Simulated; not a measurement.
# TiBr2: one candidate structure

Where does TiBr2 go from the start given, cadmium chloride type (R-3m, No. 166)?

Program: an electronic-structure code. Level of theory: DFT PBE, scalar-relativistic, plane waves, PAW. These are calculated values, not measurements.

1 further run of the same task is left out (it didn't finish).

**1. Starting point**

It takes space group R-3m (No. 166, trigonal). Conventional cell: a = 3.863 Å, b = 3.863 Å, c = 17.500 Å, α = 90.00°, β = 90.00°, γ = 120.00°. Ti (site symmetry -3m) is surrounded by 6 Br at 2.66 Å. Br (site symmetry 3m) is surrounded by 3 Ti at 2.66 Å.

Coordinates:

```cif
data_structure
_symmetry_space_group_name_H-M 'P 1'
_symmetry_Int_Tables_number 1
_cell_length_a 6.2453
_cell_length_b 6.2453
_cell_length_c 6.2453
_cell_angle_alpha 36.030
_cell_angle_beta 36.030
_cell_angle_gamma 36.030
_cell_volume 75.39
loop_
_atom_site_label
_atom_site_type_symbol
_atom_site_fract_x
_atom_site_fract_y
_atom_site_fract_z
_atom_site_occupancy
Ti1 Ti 0.00000 0.00000 0.00000 1
Br1 Br 0.75000 0.75000 0.75000 1
Br2 Br 0.25000 0.25000 0.25000 1
```

**2. Probe: one point at the start**

input.yaml reads:

```yaml
crystal:
  lattice:
    - [1.9314511808, 1.1151238592, 5.8334766561]
    - [-1.9314511808, 1.1151238592, 5.8334766561]
    - [0.0, -2.2302477183, 5.8334766561]
  atoms:
    - { symbol: Ti, position: [0.0, 0.0, 0.0], spin: 1.0 }
    - { symbol: Br, position: [0.75, 0.75, 0.75] }
    - { symbol: Br, position: [0.25, 0.25, 0.25] }
basis:
  ecutwfc: 420
kpoints:
  mp_grid: { grid: [6, 6, 6] }
hamiltonian:
  xc: pbe
scf:
  occupations: { method: gaussian, width: 0.1 }
  lower_state_search: "off"
output:
  forces: true
  stress: true
  eigenvalues: true
  populations: true
magnetization:
  spin_polarized: true
```

Run with:

```sh
> dft run input.yaml --threads 1 --pin off --max-ram 2560MiB --backend cpu --events-out ev --progress --plain --runs-dir out
```

The program printed, cut to the lines that bear on the results:

```text
[...]
SCF converged after 14 iterations
an eigenvalue changed by more than its tolerance at an iteration that met the thresholds in force, so the SCF went on 1 time: the last check found none over its tolerance
Magnetization: 2.0000 μB (14.0000 up, 12.0000 down)
Absolute magnetization: 2.0819 μB (∫|ρ↑−ρ↓|, with the PAW one-centre terms)
Spin contamination: 0.0083 ħ² per cell (⟨S²⟩ above its minimum at these occupations)
Per-site moments (μB) at R_I (Å): [(1.5259285788863746, 1.0992057326709757), (0.0012052739831523033, 1.0992057326709757), (0.001205273983152348, 1.0992057326709757)]
Free energy (F): -8069.069323 eV
[...]
E sigma→0 (E₀):  -8069.059020 eV
Entropy (-TS):   -0.020605 eV (-6.868 meV/atom)
Fermi energy:    7.922378 eV
[...]
--- Forces (eV/Å), atoms counted from 1 ---
  atom   1  Ti     0.00000000     0.00000000     0.00000000
  atom   2  Br     0.00000000     0.00000000     0.14793929
  atom   3  Br     0.00000000    -0.00000000    -0.14793929
[...]
--- Stress (GPa, compression-positive) ---
        0.668808       0.000000       0.000000
        0.000000       0.668808       0.000000
        0.000000       0.000000       4.720206
  P = ⅓ Tr σ = 2.0193 GPa (20.193 kbar)
--- Band table (eV; the first three rows and the last of 64) ---
  k-point 0 ↑: bands = ["-50.1194", "-26.4718", "-26.4213", "-26.4213", "-9.5094", "-8.6276", "0.9065", "2.9142", "2.9142", "4.3421", "4.3421", "4.7876", "7.2196", "7.2196", "7.7907", "9.3875", "9.3875", "9.7391"]
[...]
--- Löwdin populations: 3 sites ---
  site symbol       q [e]    m [muB]
     0     Ti     11.3890     1.9781
     1     Br      7.2382    -0.0160
     2     Br      7.2382    -0.0160
  spilling = 0.005172 (of n_electrons = 26.000000)
```

It took 6.6 s on 1 thread of Intel Xeon Platinum 8488C (Sapphire Rapids), shared host; peak memory 0.41 GiB.

By site:

| atom | moment in the atom's sphere (μB) | Löwdin electrons |
| --- | --- | --- |
| Ti1 | 1.53 | 11.39 |
| Br2 | 0.00 | 7.24 |
| Br3 | 0.00 | 7.24 |

From the probe: pressure 2.0 GPa, largest force 0.15 eV/Å, gap on this mesh none (metal). The gap decides the next run's mesh: 12×12×12 points.

**3. The relaxation**

input.yaml reads:

```yaml
crystal:
  lattice:
    - [1.9314511808, 1.1151238592, 5.8334766561]
    - [-1.9314511808, 1.1151238592, 5.8334766561]
    - [0.0, -2.2302477183, 5.8334766561]
  atoms:
    - { symbol: Ti, position: [0.0, 0.0, 0.0], spin: 1.68 }
    - { symbol: Br, position: [0.75, 0.75, 0.75] }
    - { symbol: Br, position: [0.25, 0.25, 0.25] }
basis:
  ecutwfc: 420
kpoints:
  mp_grid: { grid: [12, 12, 12] }
hamiltonian:
  xc: pbe
scf:
  occupations: { method: gaussian, width: 0.1 }
output:
  forces: true
  stress: true
  eigenvalues: true
  populations: true
magnetization:
  spin_polarized: true
relax:
  adjacent_minimum: "off"
  f_tol: 0.01
  max_steps: 80
  cell: { stress_tol: 0.05 }
```

Run with:

```sh
> dft run input.yaml --threads 1 --pin off --max-ram 2560MiB --backend cpu --events-out ev --progress --plain --runs-dir out
```

The program printed:

```text
Warning: RAYON_NUM_THREADS=1 ignored (pool sized by the plan → 1); use --threads N
basis.fft_grid_basis auto: the FFT boxes are laid along the combinations [[1, 0, -1], [0, 1, -1], [0, 0, 1]] of the cell's own vectors, 3.863, 3.863 and 6.245 Å long. The dense box has 27×27×45 points. Along the cell's own vectors, as sized, it would have 45×45×45, 2.78 times as many. Of the 12 symmetry operations that the crystal satisfies within crystal.symmetry.tolerance (time reversal apart; of a slab, those that keep its plane) the dense box along the cell's own vectors carries 12, and the one as laid loses 8 of those. basis.fft_grid_basis: typed keeps the cell's own vectors: state it where this run's energies or levels are differenced outside the engine with another run's, or held beside a run that keeps those vectors.
Engine: dft, x86_64-unknown-linux-gnu
Pseudopotentials: kind: paw
Pseudopotential: Ti, paw, valence charge 12, recommended cutoff 420 eV (normal), Ti.paw
Pseudopotential: Br, paw, valence charge 7, recommended cutoff 420 eV (normal), Br.paw
Functional definition: PBE
  parameter kappa = 0.804
  parameter beta = 0.06672455060314922
  exchange = pbe_x(kappa = kappa, mu = beta*pi^2/3)
  correlation = pbe_c(beta = beta)
Crystal: 3 atoms, lattice volume = 75.385 Å³
Basis set: ecut = 420 eV, 1483 PW (Γ), FFT grids on a1−a3, a2−a3, a3, exchange–correlation on 54×54×90 points (8 copies of the dense FFT grid, shifted against one another)
Bands: 18, of which v1, the nominal top of the filled ones, is band 13 counted from 1 (12 counted from 0)
Symmetry: 12 space group operations
Space group: R-3m (ITA 166), of the structure as read, at distance tolerance 4.2e-5 Å
Magnetic group: BNS 166.97 (UNI 1327), of the structure as read, at distance tolerance 4.2e-5 Å
k-points: 189 of 1728
Non-local potential: Ti, projectors of the file, l = 0: 3, l = 1: 2, l = 2: 3, l = 3: 1
Non-local potential: Br, projectors of the file, l = 0: 2, l = 1: 2, l = 2: 2
PAW form: soft (Blöchl's): semilocal exchange-correlation on the pseudo side does not see the compensation charge
PAW one-centre angular grid: Ti, 590 points (default); XC on 64 Gauss nodes
PAW one-centre angular grid: Br, 110 points (default); XC on 64 Gauss nodes
Initial density: superposition of atomic densities (chi_scale 0.1, normalization cell, long waves kept (reshape's long-wave potential 0.06 eV rms))
Starting moments: Σ|m| = 1.68 μB on 1 of 3 sites
Initial wavefunctions: pseudopotential atomic-orbital guess
Functional: x = pbe(κ = 0.804, μ = 0.2195149727645171), c = pbe(β = 0.06672455060314922)
SCF iter   1: F=—  HF=-8070.304853 eV  |F-HF|=—  |Δ(HF+E_count)|=         —  Δρ=6.07e-2 (↑6.07e-2 ↓3.24e-2)  dr2=1.39e1  dr2_m=2.45e-1  M=1.999 μB ∫|m|=2.080 μB  β_m=0.30  ethr=3.10e-3  ⟨swp⟩=5.9  Hψ=35578  notcnv=0
Mixer restart at iter 1: flushing history
preconditioner: auto → Kerker (q_TF=auto, 2.285 Å⁻¹)  [metal: Δε(μ)=0.003 eV  Ē_g=7.880 eV  σ=0.100 eV  W_gap=0.02  n_scr=16 (ndim 8)  ℏωp=18.1 eV  f_vac=0.012  D(μ)=6.33/eV (n_scr^D=72)]
spin=Collinear: Kerker preconditioning applied to the charge; magnetization (m = ρ↑ − ρ↓) channel mixes plain (no charge-response kernel on spin).
SCF iter   2: F=—  HF=-8070.020522 eV  |F-HF|=—  |Δ(HF+E_count)|=   2.84e-1  Δρ=3.34e-2 (↑3.34e-2 ↓1.97e-2)  dr2=5.93e0  dr2_m=8.19e-2  M=2.000 μB ∫|m|=2.081 μB  β_m=0.49  ethr=3.10e-3  ⟨swp⟩=3.0  Hψ=17340  notcnv=0  defer=182
SCF iter   3: F=—  HF=-8069.208372 eV  |F-HF|=—  |Δ(HF+E_count)|=   8.12e-1  Δρ=9.97e-3 (↑9.97e-3 ↓7.41e-3)  dr2=7.78e-1  dr2_m=1.03e-2  M=2.000 μB ∫|m|=2.087 μB  β_m=0.71  ethr=3.10e-3  ⟨swp⟩=3.0  Hψ=15773  notcnv=0  defer=182
SCF iter   4: F=—  HF=-8069.050618 eV  |F-HF|=—  |Δ(HF+E_count)|=   1.58e-1  Δρ=5.07e-3 (↑5.07e-3 ↓3.51e-3)  dr2=9.24e-2  dr2_m=1.14e-3  M=2.000 μB ∫|m|=2.088 μB  β_m=0.85  ethr=2.99e-3  ⟨swp⟩=2.5  Hψ=12463  notcnv=0  defer=190
SCF iter   5: F=—  HF=-8069.065004 eV  |F-HF|=—  |Δ(HF+E_count)|=         —  Δρ=2.29e-3 (↑2.29e-3 ↓1.13e-3)  dr2=1.66e-2  dr2_m=7.02e-4  M=2.000 μB ∫|m|=2.088 μB  β_m=0.85  ethr=3.55e-4  ⟨swp⟩=2.6  Hψ=13061  notcnv=0  defer=190
Mixer restart at iter 5: flushing history
SCF iter   6: F=—  HF=-8069.068901 eV  |F-HF|=—  |Δ(HF+E_count)|=   3.90e-3  Δρ=9.85e-4 (↑9.85e-4 ↓6.87e-4)  dr2=6.11e-3  dr2_m=8.78e-5  M=2.000 μB ∫|m|=2.084 μB  β_m=0.93  ethr=6.37e-5  ⟨swp⟩=2.6  Hψ=12666  notcnv=0  defer=190
SCF iter   7: F=—  HF=-8069.070288 eV  |F-HF|=—  |Δ(HF+E_count)|=   1.39e-3  Δρ=5.87e-4 (↑5.87e-4 ↓4.03e-4)  dr2=2.14e-3  dr2_m=2.41e-5  M=2.000 μB ∫|m|=2.083 μB  β_m=0.96  ethr=2.35e-5  ⟨swp⟩=3.0  Hψ=12975  notcnv=0  defer=190
SCF iter   8: F=—  HF=-8069.071236 eV  |F-HF|=—  |Δ(HF+E_count)|=   9.48e-4  Δρ=3.33e-4 (↑3.33e-4 ↓1.30e-4)  dr2=1.65e-4  dr2_m=9.54e-6  M=2.000 μB ∫|m|=2.081 μB  β_m=0.98  ethr=8.24e-6  ⟨swp⟩=2.0  Hψ=10302  notcnv=0  defer=190
SCF iter   9: F=—  HF=-8069.071263 eV  |F-HF|=—  |Δ(HF+E_count)|=   2.73e-5  Δρ=1.19e-4 (↑1.19e-4 ↓2.91e-5)  dr2=8.07e-6  dr2_m=2.38e-6  M=2.000 μB ∫|m|=2.082 μB  β_m=0.99  ethr=6.36e-7  ⟨swp⟩=2.3  Hψ=11953  notcnv=0  defer=190
SCF iter  10: F=—  HF=-8069.071275 eV  |F-HF|=—  |Δ(HF+E_count)|=   1.23e-5  Δρ=4.58e-5 (↑4.58e-5 ↓1.38e-5)  dr2=2.60e-6  dr2_m=2.99e-7  M=2.000 μB ∫|m|=2.082 μB  β_m=1.00  ethr=3.10e-8  ⟨swp⟩=2.0  Hψ=11504  notcnv=0  defer=190
SCF iter  11: F=—  HF=-8069.071276 eV  |F-HF|=—  |Δ(HF+E_count)|=   9.90e-7  Δρ=9.91e-6 (↑9.91e-6 ↓4.32e-6)  dr2=2.14e-7  dr2_m=1.04e-8  M=2.000 μB ∫|m|=2.082 μB  β_m=1.00  ethr=1.00e-8  ⟨swp⟩=2.1  Hψ=10698  notcnv=0  defer=190
SCF iter  12: F=-8069.071276 eV  HF=-8069.071276 eV  |F-HF|=4.76e-9  |Δ(HF+E_count)|=   4.58e-8  Δρ=2.04e-6 (↑2.04e-6 ↓1.16e-6)  dr2=6.98e-9  dr2_m=5.54e-10  M=2.000 μB ∫|m|=2.082 μB  ethr=3.85e-10  ⟨swp⟩=7.5  Hψ=34486  notcnv=0
SCF 1 converged in 12 iterations: F = -8069.071276 eV  dr2 = 6.98e-9
relax step   1: F+E_penalty+E_count = -8069.07127625 eV  Δ(F+E_penalty+E_count) = +0.000e0 eV  max|allowed force component| = 1.465e-1 eV/Å  Δτ_max = 0.0000 Å  P = +2.008 GPa  Ω = 75.385 Å³  (12 SCF iters, dr2 threshold 1.00e-7 eV, accepted)
[... from here on, the SCF cycles and remarks between the steps are left out ...]
relax step   2: F+E_penalty+E_count = -8069.14722977 eV  Δ(F+E_penalty+E_count) = -7.595e-2 eV  max|allowed force component| = 6.326e-2 eV/Å  Δτ_max = 0.0121 Å  P = +0.046 GPa  Ω = 78.792 Å³  energy of the carried Pulay correction = -3.497e-4 eV  (9 SCF iters, dr2 threshold 3.00e-7 eV, accepted)
relax step   3: F+E_penalty+E_count = -8069.19409765 eV  Δ(F+E_penalty+E_count) = -4.687e-2 eV  max|allowed force component| = 9.775e-3 eV/Å  Δτ_max = 0.0344 Å  P = +0.085 GPa  Ω = 80.140 Å³  energy of the carried Pulay correction = -4.838e-4 eV  (8 SCF iters, dr2 threshold 3.00e-7 eV, accepted)
relax step   4: F+E_penalty+E_count = -8069.21009698 eV  Δ(F+E_penalty+E_count) = -1.600e-2 eV  max|allowed force component| = 1.067e-1 eV/Å  Δτ_max = 0.0071 Å  P = -0.010 GPa  Ω = 80.311 Å³  energy of the carried Pulay correction = -5.007e-4 eV  (7 SCF iters, dr2 threshold 3.00e-7 eV, accepted)
relax step   5: F+E_penalty+E_count = -8069.21125466 eV  Δ(F+E_penalty+E_count) = -1.158e-3 eV  max|allowed force component| = 1.332e-1 eV/Å  Δτ_max = 0.0656 Å  P = +0.489 GPa  Ω = 82.894 Å³  energy of the carried Pulay correction = -7.508e-4 eV  (9 SCF iters, dr2 threshold 3.00e-7 eV, accepted)
relax step   6: F+E_penalty+E_count = -8069.21435122 eV  Δ(F+E_penalty+E_count) = -3.097e-3 eV  max|allowed force component| = 2.566e-3 eV/Å  Δτ_max = 0.0256 Å  P = -0.020 GPa  Ω = 82.433 Å³  energy of the carried Pulay correction = -7.067e-4 eV  (7 SCF iters, dr2 threshold 3.00e-7 eV, accepted)
relax step   7: F+E_penalty+E_count = -8069.22293784 eV  Δ(F+E_penalty+E_count) = -8.587e-3 eV  max|allowed force component| = 2.510e-3 eV/Å  Δτ_max = 0.0000 Å  P = +0.179 GPa  Ω = 82.433 Å³  stress off target by 5.02e-1 GPa  SCF on the basis re-selected at this cell (its energy is not comparable with the rows above)  (11 SCF iters)
relax step   8: F+E_penalty+E_count = -8069.22781703 eV  Δ(F+E_penalty+E_count) = -4.879e-3 eV  max|allowed force component| = 7.699e-4 eV/Å  Δτ_max = 0.0310 Å  P = +0.085 GPa  Ω = 84.427 Å³  energy of the carried Pulay correction = -2.194e-4 eV  (8 SCF iters, dr2 threshold 3.00e-7 eV, accepted)
relax step   9: F+E_penalty+E_count = -8069.23058446 eV  Δ(F+E_penalty+E_count) = -2.767e-3 eV  max|allowed force component| = 5.536e-3 eV/Å  Δτ_max = 0.0361 Å  P = +0.082 GPa  Ω = 86.694 Å³  energy of the carried Pulay correction = -5.343e-4 eV  (8 SCF iters, dr2 threshold 2.08e-7 eV, accepted)
relax step  10: F+E_penalty+E_count = -8069.23092328 eV  Δ(F+E_penalty+E_count) = -3.388e-4 eV  max|allowed force component| = 3.987e-3 eV/Å  Δτ_max = 0.0152 Å  P = -0.004 GPa  Ω = 87.875 Å³  energy of the carried Pulay correction = -7.297e-4 eV  (8 SCF iters, dr2 threshold 4.82e-8 eV, accepted)
relax step  11: F+E_penalty+E_count = -8069.23090652 eV  Δ(F+E_penalty+E_count) = +1.676e-5 eV  max|allowed force component| = 2.578e-3 eV/Å  Δτ_max = 0.0131 Å  P = +0.010 GPa  Ω = 88.722 Å³  energy of the carried Pulay correction = -8.853e-4 eV  (10 SCF iters, accepted)
relax step  12: F+E_penalty+E_count = -8069.23176761 eV  Δ(F+E_penalty+E_count) = -8.611e-4 eV  max|allowed force component| = 2.623e-3 eV/Å  Δτ_max = 0.0000 Å  P = +0.008 GPa  Ω = 88.722 Å³  stress off target by 4.08e-2 GPa  SCF on the basis re-selected at this cell (its energy is not comparable with the rows above)  (10 SCF iters)
basis re-selected at this cell: Δ(F+E_penalty+E_count) = -8.611e-4 eV, ΔP = -0.002 GPa vs the last step (what re-selecting the basis moved, of the pressure what is left beyond the Pulay correction that the steps carried, after the strain that the cell walked since its last selection, with what the two solves' SCF thresholds leave and, on support functions, any second-order correction that the steps lacked; it is no measure of the basis error at this ecutwfc). The dense FFT grid was sized anew with the basis: this SCF ran on 25×25×54 points, the steps before it on 27×27×48, so part of this shift can come from that change (see relax.cell in the input reference). This SCF's stress stands 4.08e-2 GPa from its target on what of the cell is left free (relax.cell.stress_tol is 5.00e-2 GPa) and its largest allowed force component is 2.62e-3 eV/Å (relax.f_tol is 1.00e-2 eV/Å): within both
SCF converged after 10 iterations
Magnetization: 1.9998 μB (13.9999 up, 12.0001 down)
Absolute magnetization: 2.0657 μB (∫|ρ↑−ρ↓|, with the PAW one-centre terms)
Spin contamination: 0.0080 ħ² per cell (⟨S²⟩ above its minimum at these occupations)
Per-site moments (μB) at R_I (Å): [(1.5175080795761489, 1.1070693302902104), (0.00707070632812288, 1.107069330290211), (0.007070706328122661, 1.1070693302902104)]
Free energy (F): -8069.231768 eV
Harris-Foulkes:  -8069.231768 eV  (|F-HF|=2.36e-11)
Internal energy: -8069.220124 eV  (E = F + TS)
E sigma→0 (E₀):  -8069.225946 eV
Entropy (-TS):   -0.011644 eV (-3.881 meV/atom)
Fermi energy:    6.144843 eV
--- Per-component energies (eV) ---
  E_band       = -286.052961
  E_kinetic    = 539.093956
  E_local      = -2362.278343  (includes V_loc(G=0)·N_el)
  E_nonlocal   = 153.121828
  E_hartree    = 954.561548
  E_xc         = -625.720854
  E_vxc        = -328.128394  (∫ρ·V_xc dr)
  E_paw        = -5543.087095  (= ΣΔE_a)
  E_vpaw       = -196.985311  (= ΣTr[D̂ρ^β])
  E_aug_tail   = 0.000137  (compensation charges beyond the density's cutoff)
  E_ewald      = -1184.911302
  E_smearing   = -0.011644  (= −TS)
  E_closure    = -0.000000  (closes the sum)
  Σ components = -8069.231768   (vs F -8069.231768, Δ=0.00e0)
--- Forces (eV/Å), atoms counted from 1 ---
  atom   1  Ti    -0.00000000     0.00000000    -0.00000000
  atom   2  Br     0.00000000     0.00000000     0.00262319
  atom   3  Br    -0.00000000    -0.00000000    -0.00262319
  max |Σ_I F_I| component: 4.63e-18 eV/Å
--- Stress (GPa, compression-positive) ---
       -0.008372       0.000000       0.000000
        0.000000      -0.008372       0.000000
        0.000000       0.000000       0.040755
  P = ⅓ Tr σ = 0.0080 GPa (0.080 kbar)
--- Band table (eV; the first three rows and the last of 378) ---
  k-point 0 ↑: bands = ["-51.9920", "-28.3153", "-28.2904", "-28.2904", "-11.1084", "-10.6348", "-0.5655", "1.6417", "1.6417", "2.0565", "2.7386", "2.7386", "5.4827", "5.4827", "5.5894", "7.4052", "7.4052", "7.7245"]
  k-point 1 ↑: bands = ["-51.9917", "-28.3146", "-28.2937", "-28.2911", "-11.0708", "-10.6199", "-0.5012", "1.4025", "1.6371", "2.1509", "2.4000", "2.6457", "5.4641", "5.5657", "5.6625", "7.2871", "7.3996", "8.0382"]
  k-point 2 ↑: bands = ["-51.9911", "-28.3126", "-28.3029", "-28.2932", "-10.9654", "-10.5788", "-0.3241", "0.9824", "1.6211", "1.6654", "2.1649", "2.4231", "5.3523", "5.7589", "5.8527", "7.1681", "7.4020", "8.7958"]
  k-point 188 ↓: bands = ["-50.4942", "-26.8387", "-26.7769", "-26.7769", "-11.0386", "-10.6460", "-0.0222", "1.5576", "1.8223", "1.8223", "2.7432", "2.7432", "7.2183", "7.2192", "7.2192", "8.0635", "8.0635", "9.4324"]
--- Relaxed structure (10 steps of the walk, 10 accepted, 2 SCFs on fresh bases) ---
  F+E_penalty+E_count = -8069.23176761 eV   max|allowed force component| = 2.623e-3 eV/Å   (the final SCF, on the basis selected at the relaxed cell)
  cell:  # Å, volume = 88.7220 Å³
    - [1.8691389168762336, 1.0791478568322437, 7.330902335413604]
    - [-1.8691389168762336, 1.0791478568322437, 7.330902335413604]
    - [2.2255938778564245e-33, -2.1582957136016527, 7.330902335422853]
  atoms:
    - { symbol: Ti, position: [2.6433232084560375e-19, 2.6433232084560375e-19, 2.6433232083785314e-19] }
    - { symbol: Br, position: [0.7391984173938573, 0.7391984173938573, 0.7391984173938575] }
    - { symbol: Br, position: [0.26080158260614267, 0.26080158260614267, 0.2608015826061428] }
--- Löwdin populations: 3 sites ---
  site symbol       q [e]    m [muB]
     0     Ti     11.3785     1.9607
     1     Br      7.2411    -0.0065
     2     Br      7.2411    -0.0065
  spilling = 0.005357 (of n_electrons = 26.000000)
```

It took 5.7 min on 1 thread of Intel Xeon Platinum 8488C (Sapphire Rapids), shared host; peak memory 0.76 GiB.

Step by step:

| step | energy from step 1 (eV/cell) | largest force component (eV/Å) | pressure (GPa) | volume (Å³) |
| --- | --- | --- | --- | --- |
| 1 | 0.0000 | 0.1465 | 2.01 | 75.39 |
| 2 | -0.0760 | 0.0633 | 0.05 | 78.79 |
| 3 | -0.1228 | 0.0098 | 0.08 | 80.14 |
| 4 | -0.1388 | 0.1067 | -0.01 | 80.31 |
| 5 | -0.1400 | 0.1332 | 0.49 | 82.89 |
| 6 | -0.1431 | 0.0026 | -0.02 | 82.43 |
| 7 | -0.1517 | 0.0025 | 0.18 | 82.43 |
| 8 | -0.1565 | 0.0008 | 0.08 | 84.43 |
| 9 | -0.1593 | 0.0055 | 0.08 | 86.69 |
| 10 | -0.1596 | 0.0040 | 0.00 | 87.87 |
| 11 | -0.1596 | 0.0026 | 0.01 | 88.72 |
| 12 | -0.1605 | 0.0026 | 0.01 | 88.72 |

Step 1 is the start. Steps 7, 12 each repeat the geometry before them on a plane-wave basis chosen anew, so the energy can jump there without any move.

Lengths and angles in the start's conventional setting:

|  | before | after | change |
| --- | --- | --- | --- |
| a (Å) | 3.863 | 3.738 | -3.2 % |
| b (Å) | 3.863 | 3.738 | -3.2 % |
| c (Å) | 17.500 | 21.993 | +25.7 % |
| volume (Å³/atom) | 25.13 | 29.57 | +17.7 % |
| shortest distance (Å) | 2.665 | 2.684 | +0.7 % |
| space group (0.01 Å) | R-3m | R-3m | same |

The end holds layers, chains or molecules that no bond joins, and this functional has no dispersion term, so the space between them comes out too large.

Forces and stress were held to the start's 12 operations: a distortion of lower symmetry was not tested.

Site by site:

| atom | moment in the atom's sphere (μB) | Löwdin electrons |
| --- | --- | --- |
| Ti1 | 1.52 | 11.38 |
| Br2 | 0.01 | 7.24 |
| Br3 | 0.01 | 7.24 |

(Part 1 of 2 ends here.)
